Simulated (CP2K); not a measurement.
**A workflow on C16H21B (SMILES C=C(C)[C@]12C[C@](B3/C=C\C=C/[C@H](C)/C=C\3)(C1)C2)**

Aim: a structure relaxation (AM1), then molecular dynamics (AM1) of C16H21B. 

Program for the calculation: CP2K 2026.2.

3 further runs of the same task are left out: 3 set aside as unsound or not needed.

## 1. The system as given

The species is C16H21B (38 atoms), meant as a singlet with charge 0. As SMILES, `C=C(C)[C@]12C[C@](B3/C=C\C=C/[C@H](C)/C=C\3)(C1)C2`. The shape is that of a GFN2-xTB optimisation. This is one conformer, not always the lowest. The run starts from this shape.

Some bond lengths: C1–C2 1.325 Å, C2–C3 1.499 Å, C2–C4 1.482 Å, C4–C5 1.536 Å, C5–C6 1.559 Å, C6–B7 1.573 Å, B7–C8 1.543 Å, C8–C9 1.352 Å, C9–C10 1.440 Å, C10–C11 1.337 Å, C11–C12 1.495 Å, C12–C13 1.524 Å, C12–C14 1.500 Å, B7–C15 1.544 Å, C14–C15 1.337 Å, C4–C16 1.541 Å. Some angles: C1–C2–C3 123.2°, C1–C2–C4 121.7°, C3–C2–C4 115.2°, C2–C4–C5 127.8°, C2–C4–C16 127.1°, C2–C4–C17 127.0°, C5–C4–C16 87.1°, C5–C4–C17 87.2°, C16–C4–C17 87.0°, C4–C5–C6 75.2°.

## 2. A structure relaxation at AM1 (run 1)

The input, calc.inp:

```
&GLOBAL
   PROJECT calc
   RUN_TYPE GEO_OPT
   PRINT_LEVEL LOW
&END GLOBAL

&FORCE_EVAL
   METHOD QS
   &DFT
      # Quickstep
      &QS
         METHOD AM1
         EPS_DEFAULT 1.0E-10
         &SE
            &COULOMB
               CUTOFF [angstrom] 50
               RC_RANGE [angstrom] 0
            &END COULOMB
            &EXCHANGE
               CUTOFF [angstrom] 50
               RC_RANGE [angstrom] 0
            &END EXCHANGE
         &END SE
      &END QS
      &POISSON
         PERIODIC NONE
         POISSON_SOLVER ANALYTIC
      &END POISSON
      # SCF settings
      &SCF
         SCF_GUESS ATOMIC
         EPS_SCF 1.0E-07
         MAX_SCF 100
         ADDED_MOS 2
         &DIAGONALIZATION
            ALGORITHM STANDARD
         &END DIAGONALIZATION
         &MIXING
            METHOD DIRECT_P_MIXING
            ALPHA 0.4
         &END MIXING
      &END SCF
      # extra output
      &PRINT
         &MOMENTS
            PERIODIC F
            REFERENCE COM
            MAX_MOMENT 1
         &END MOMENTS
         &MULLIKEN OFF
         &END MULLIKEN
         &HIRSHFELD OFF
         &END HIRSHFELD
      &END PRINT
   &END DFT
   &SUBSYS
      # box in angstrom
      &CELL
         ABC 27.4 21.6 20.1
         PERIODIC NONE
      &END CELL
      &COORD
         C     -4.711680     1.110210     1.119660
         C     -4.180470     0.389820     0.143100
         C     -4.995290    -0.249510    -0.940570
         C     -2.719050     0.162210     0.050360
         C     -1.630680     0.626130     1.029550
         C     -0.860240    -0.137100    -0.089750
         B      0.698870    -0.344350    -0.130220
         C      1.245310    -1.484830     0.753850
         C      2.401020    -2.184720     0.694590
         C      3.594160    -1.921060    -0.066810
         C      4.170890    -0.733200    -0.278750
         C      3.630040     0.569390     0.217500
         C      4.729670     1.578290     0.526610
         C      2.759740     0.988800    -0.930020
         C      1.497920     0.574320    -1.079440
         C     -1.991250    -1.195880     0.006480
         C     -1.779530     0.610900    -1.087770
         H     -4.102390     1.557220     1.886520
         H     -5.773080     1.280820     1.189730
         H     -4.672850     0.115380    -1.915180
         H     -4.853520    -1.329820    -0.925940
         H     -6.052490    -0.031260    -0.814410
         H     -1.445360     1.696720     1.093350
         H     -1.628950     0.170760     2.018030
         H      0.515210    -1.912810     1.437540
         H      2.463750    -3.109960     1.264280
         H      4.112270    -2.807350    -0.416610
         H      5.087440    -0.679860    -0.851590
         H      3.010890     0.393770     1.101200
         H      5.346850     1.757990    -0.351910
         H      5.368280     1.208960     1.326180
         H      4.294420     2.524070     0.841760
         H      3.238190     1.626750    -1.664690
         H      0.965410     0.965110    -1.941130
         H     -2.036670    -1.797320     0.912650
         H     -2.145300    -1.814100    -0.876340
         H     -1.627850     1.683810    -1.192120
         H     -1.923730     0.141670    -2.059690
      &END COORD
      &TOPOLOGY
         &CENTER_COORDINATES
         &END CENTER_COORDINATES
      &END TOPOLOGY
   &END SUBSYS
&END FORCE_EVAL

&MOTION
   &GEO_OPT
      OPTIMIZER BFGS
      MAX_ITER 100
      MAX_FORCE 4.5E-04
      RMS_FORCE 3.0E-04
   &END GEO_OPT
   # extra output
   &PRINT
      &TRAJECTORY
         &EACH
            GEO_OPT 1
         &END EACH
      &END TRAJECTORY
      &FORCES ON
         &EACH
            GEO_OPT 1
         &END EACH
      &END FORCES
      &RESTART OFF
      &END RESTART
      &RESTART_HISTORY OFF
      &END RESTART_HISTORY
   &END PRINT
&END MOTION
```

The run is started by

```sh
$ OMP_NUM_THREADS=1 cp2k.psmp -i calc.inp > calc.out 2>&1
```

What it wrote:

```text
CP2K| version string:                                       CP2K version 2026.2
[...]
 GLOBAL| Method name                                                        CP2K
[...]
 GLOBAL| Run type                                                        GEO_OPT
[...]
                             - Atoms:                                         38
[...]
                             - Spherical basis functions:                     89
[...]
 Number of electrons:                                                         88
[...]
     1 P_Mix/Diag. 0.40E+00    0.0     0.82894000       -59.7441027837 -5.97E+01
[...]
  *** SCF run converged in    18 steps ***
[...]
 ENERGY| Total FORCE_EVAL ( QS ) energy [hartree]            -88.236013113662523
[...]
 OPT| Step number                                                              0
[...]
 OPT| Total energy [hartree]                                      -88.2360131137
[...]
 OPT| Step number                                                             96
[...]
 OPT| Total energy [hartree]                                      -88.2572338793
[...]
 OPT| Step number                                                             97
[...]
 OPT| Total energy [hartree]                                      -88.2572340421
[...]
 ***                    GEOMETRY OPTIMIZATION COMPLETED                      ***
[...]
     8 DIIS/Diag.  0.69E-07    0.0     0.00000005       -88.2572340421  5.68E-13
  *** SCF run converged in     8 steps ***
  Core-core repulsion energy [eV]:                          14142.90262683753281
  Core Hamiltonian energy [eV]:                             -3655.92648993363218
  Two-electron integral energy [eV]:                       -25777.15522108194273
  Electronic energy [eV]:                                  -16544.50410047460537
  Total energy [eV]:                                        -2401.60147363707256
  Atomic reference energy [eV]:                              2407.99378744199066
  Heat of formation [kcal/mol]:                               147.41026993411032
[...]
 SE_DIPOLE| Moment [Debye]         -0.81027067       0.00952438       0.17119940
 SE_DIPOLE| Derivative [a.u.]       0.00000000       0.00000000       0.00000000
 ENERGY| Total FORCE_EVAL ( QS ) energy [hartree]            -88.257234042083894
[...]
```

It took 7.2 s on 1 thread of AMD EPYC 9R14 (Zen 4), shared host; peak memory 0.19 GiB.

Step by step:

```
step  energy from the first frame kept (eV)
   0                                 0.0000
   4                                -0.5276
   8                                -0.5480
  12                                -0.5517
  16                                -0.5532
  20                                -0.5538
  24                                -0.5542
  28                                -0.5545
  32                                -0.5547
  36                                -0.5552
  40                                -0.5564
  44                                -0.5575
  48                                -0.5594
  52                                -0.5638
  56                                -0.5687
  60                                -0.5714
  64                                -0.5726
  68                                -0.5740
  72                                -0.5753
  76                                -0.5759
  80                                -0.5761
  84                                -0.5767
  88                                -0.5773
  92                                -0.5774
  96                                -0.5774
  97                                -0.5775
```

After the run. Some bond lengths: C1–C2 1.338 Å, C2–C3 1.486 Å, C2–C4 1.454 Å, C4–C5 1.574 Å, C5–C6 1.582 Å, C6–B7 1.536 Å, B7–C8 1.530 Å, C8–C9 1.336 Å, C9–C10 1.451 Å, C10–C11 1.338 Å, C11–C12 1.493 Å, C12–C13 1.518 Å, C12–C14 1.492 Å, B7–C15 1.529 Å, C14–C15 1.336 Å, C4–C16 1.577 Å. Some angles: C1–C2–C3 122.2°, C1–C2–C4 122.2°, C3–C2–C4 115.7°, C2–C4–C5 127.4°, C2–C4–C16 126.5°, C2–C4–C17 126.6°, C5–C4–C16 87.8°, C5–C4–C17 87.8°, C16–C4–C17 87.7°, C4–C5–C6 73.8°.

## 3. A short trajectory at AM1 (NVE dynamics) (run 2)

The input, molecule.xyz:

```xyz
38

C      9.055622    11.787071    10.886570
C      9.848150    11.221555     9.968571
C      9.305634    10.573739     8.746507
C     11.295520    11.200131    10.103309
C     12.159416    11.857035    11.242985
C     13.182364    11.157174    10.259643
B     14.708612    11.153733    10.432975
C     15.284495    10.047430    11.319888
C     16.273131     9.186706    11.060014
C     17.115290     9.180443     9.877915
C     17.838053    10.224264     9.454094
C     17.867005    11.543611    10.151350
C     19.238222    12.181742    10.024611
C     16.805364    12.446120     9.617311
C     15.487143    12.283125     9.757925
C     12.206571     9.919296    10.235347
C     12.344763    11.761200     9.068365
H      9.458017    12.265315    11.788852
H      7.963133    11.804505    10.789348
H      9.704011    11.084942     7.834514
H      9.621312     9.501038     8.710098
H      8.189831    10.618304     8.721804
H     12.180120    12.960798    11.276698
H     12.064987    11.419735    12.252804
H     14.703549     9.962699    12.251829
H     16.496683     8.369316    11.771901
H     17.156685     8.217070     9.339810
H     18.470190    10.147149     8.555279
H     17.656497    11.374190    11.251148
H     19.487229    12.379643     8.954292
H     20.016364    11.503812    10.449814
H     19.264947    13.149604    10.580240
H     17.191052    13.323716     9.065330
H     14.801304    13.031600     9.329188
H     12.114274     9.339499    11.170770
H     12.259322     9.259074     9.351585
H     12.377212    12.857948     8.941187
H     12.408145    11.238056     8.097821
```

The input, job.py:

```python
import numpy as np
from ase.io import read
from ase.calculators.cp2k import CP2K
from ase import units
from ase.md.verlet import VelocityVerlet
from ase.md.velocitydistribution import MaxwellBoltzmannDistribution, Stationary, ZeroRotation

atoms = read("molecule.xyz")
atoms.set_cell([28.1, 21.1, 20.4])
atoms.center()
inp = """
&FORCE_EVAL
  METHOD QUICKSTEP
  &DFT
    CHARGE 0
    MULTIPLICITY 1
    &QS
      METHOD AM1
      EPS_DEFAULT 1.0E-10
      &SE
        &COULOMB
          CUTOFF [angstrom] 50
          RC_RANGE [angstrom] 0
        &END COULOMB
        &EXCHANGE
          CUTOFF [angstrom] 50
          RC_RANGE [angstrom] 0
        &END EXCHANGE
      &END SE
    &END QS
    &POISSON
      PERIODIC NONE
      POISSON_SOLVER ANALYTIC
    &END POISSON
    &SCF
      SCF_GUESS ATOMIC
      EPS_SCF 1.0E-07
      MAX_SCF 100
      ADDED_MOS 2
      &DIAGONALIZATION
        ALGORITHM STANDARD
      &END DIAGONALIZATION
      &MIXING
        METHOD DIRECT_P_MIXING
        ALPHA 0.4
      &END MIXING
    &END SCF
    &PRINT
      &MOMENTS
        PERIODIC F
        REFERENCE COM
        MAX_MOMENT 1
      &END MOMENTS
      &MULLIKEN OFF
      &END MULLIKEN
      &HIRSHFELD OFF
      &END HIRSHFELD
    &END PRINT
  &END DFT
  &SUBSYS
  &END SUBSYS
&END FORCE_EVAL
"""
calculator = CP2K(command="cp2k.psmp -s", label="qs", inp=inp, basis_set=None, basis_set_file=None, potential_file=None, pseudo_potential=None, xc=None, cutoff=None, max_scf=None, charge=None, uks=False,
            force_eval_method=None, print_level="LOW", poisson_solver=None, stress_tensor=False)
atoms.calc = calculator
MaxwellBoltzmannDistribution(atoms, temperature_K=300, rng=np.random.default_rng(522))
Stationary(atoms)
ZeroRotation(atoms)
dyn = VelocityVerlet(atoms, timestep=1 * units.fs, trajectory="md.traj")
def report():
    print(f"{dyn.nsteps:4d} {atoms.get_potential_energy():16.6f} {atoms.get_kinetic_energy():10.6f} {atoms.get_temperature():8.1f}")
dyn.attach(report)
print("step   Epot/eV   Ekin/eV   T/K")
dyn.run(30)
```

The run is started by

```sh
$ OMP_NUM_THREADS=1 python job.py
```

What it wrote:

```text
job.py:67: DeprecationWarning: Use thermalize_momenta
  MaxwellBoltzmannDistribution(atoms, temperature_K=300, rng=np.random.default_rng(522))
step   Epot/eV   Ekin/eV   T/K
   0     -2401.601474   1.552146    316.0
   1     -2401.427741   1.390160    283.0
   2     -2401.082820   1.067020    217.2
   3     -2400.883801   0.872272    177.6
   4     -2400.897918   0.871582    177.4
   5     -2400.913559   0.876328    178.4
   6     -2400.766121   0.734651    149.6
   7     -2400.540427   0.524922    106.9
   8     -2400.472348   0.463719     94.4
   9     -2400.658334   0.636079    129.5
  10     -2400.897834   0.857139    174.5
  11     -2400.922001   0.881025    179.4
  12     -2400.728840   0.706357    143.8
  13     -2400.588016   0.578396    117.8
  14     -2400.685795   0.666402    135.7
  15     -2400.884441   0.848090    172.7
  16     -2400.933321   0.893609    181.9
  17     -2400.779182   0.752061    153.1
  18     -2400.610855   0.598261    121.8
  19     -2400.641577   0.626985    127.6
  20     -2400.840446   0.808700    164.6
  21     -2400.957693   0.915809    186.4
  22     -2400.846050   0.814369    165.8
  23     -2400.655716   0.641827    130.7
  24     -2400.644568   0.632281    128.7
  25     -2400.837862   0.810214    164.9
  26     -2401.012718   0.973741    198.2
  27     -2400.996843   0.962474    195.9
  28     -2400.855635   0.835565    170.1
  29     -2400.798729   0.785166    159.9
  30     -2400.918694   0.894359    182.1
```

qs.out:

```text
CP2K| version string:                                       CP2K version 2026.2
 CP2K| Input file name                                                    qs.inp

[... 112 lines left out ...]
 SE_DIPOLE| Moment [Debye]         -0.81027186       0.00952535       0.17119987
[... 73 lines left out ...]
  *** SCF run converged in    10 steps ***
[... 54 lines left out ...]
 SE_DIPOLE| Dipole type                                             non-periodic
[... 45 lines left out ...]
 SE_DIPOLE| Derivative [a.u.]       0.00000000       0.00000000       0.00000000
[... 77 lines left out ...]
  Total energy [eV]:                                        -2400.76612130705598
[... 48 lines left out ...]
 SE_DIPOLE| Moment [a.u.]          -0.40955084      -0.12047589       0.06777629
[... 59 lines left out ...]
  Step     Update method      Time    Convergence         Total energy    Change
[... 12 lines left out ...]
  *** SCF run converged in    10 steps ***

  Core-core repulsion energy [eV]:                          14142.99071601438482
  Core Hamiltonian energy [eV]:                             -3655.32037795181441
  Two-electron integral energy [eV]:                       -25776.65734335266097
  Electronic energy [eV]:                                  -16543.64904962814398

  Total energy [eV]:                                        -2400.65833361375962

  Atomic reference energy [eV]:                              2407.99378744199066
  Heat of formation [kcal/mol]:                               169.15959727708420

 SE_DIPOLE| Dipole type                                             non-periodic
 SE_DIPOLE| Moment [a.u.]          -0.36293560      -0.07748842       0.04392931
 SE_DIPOLE| Moment [Debye]         -0.92249019      -0.19695589       0.11165715
 SE_DIPOLE| Derivative [a.u.]       0.00000000       0.00000000       0.00000000

 ENERGY| Total FORCE_EVAL ( QS ) energy [hartree]            -88.222574282466894

 Extrapolation method: ASPC

 Number of electrons:                                                         88
 Number of occupied orbitals:
```

Run time: 3.3 s. Hardware: 1 thread of AMD EPYC 9R14 (Zen 4), shared host; peak memory 0.19 GiB.

The path in brief:

```
step  potential energy change (eV)  largest force (eV/Å)  temperature (K)
   0                        0.0000                0.0023              316
   2                        0.5187                2.6345              217
   4                        0.7036                4.3103              177
   6                        0.8354                4.1406              150
   8                        1.1291                2.9807               94
  10                        0.7036                2.2643              174
  12                        0.8726                2.8410              144
  14                        0.9157                4.0019              136
  16                        0.6682                3.7841              182
  18                        0.9906                2.9479              122
  20                        0.7610                2.2499              165
  22                        0.7554                2.5594              166
  24                        0.9569                3.7313              129
  26                        0.5888                3.6876              198
  28                        0.7458                3.0467              170
  30                        0.6828                2.5211              182
```

## 4. What came out

| quantity | value |
| --- | --- |
| run 1, AM1: total energy at the end | -88.25723 Eh |
| run 1, AM1: dipole moment | 0.83 D |
| run 1, AM1: heat of formation | 147.4 kcal/mol |
| run 2, AM1: potential energy of the last frame | -88.23214 Eh |

The optimisation (run 1, AM1) took 97 steps and changed the energy by -0.577 eV. The run spans only 30 fs, so it is not equilibrated: the temperature averages 163 K over its second half, against 316 K at the start, as kinetic energy flows into the vibrations of a start near a minimum.
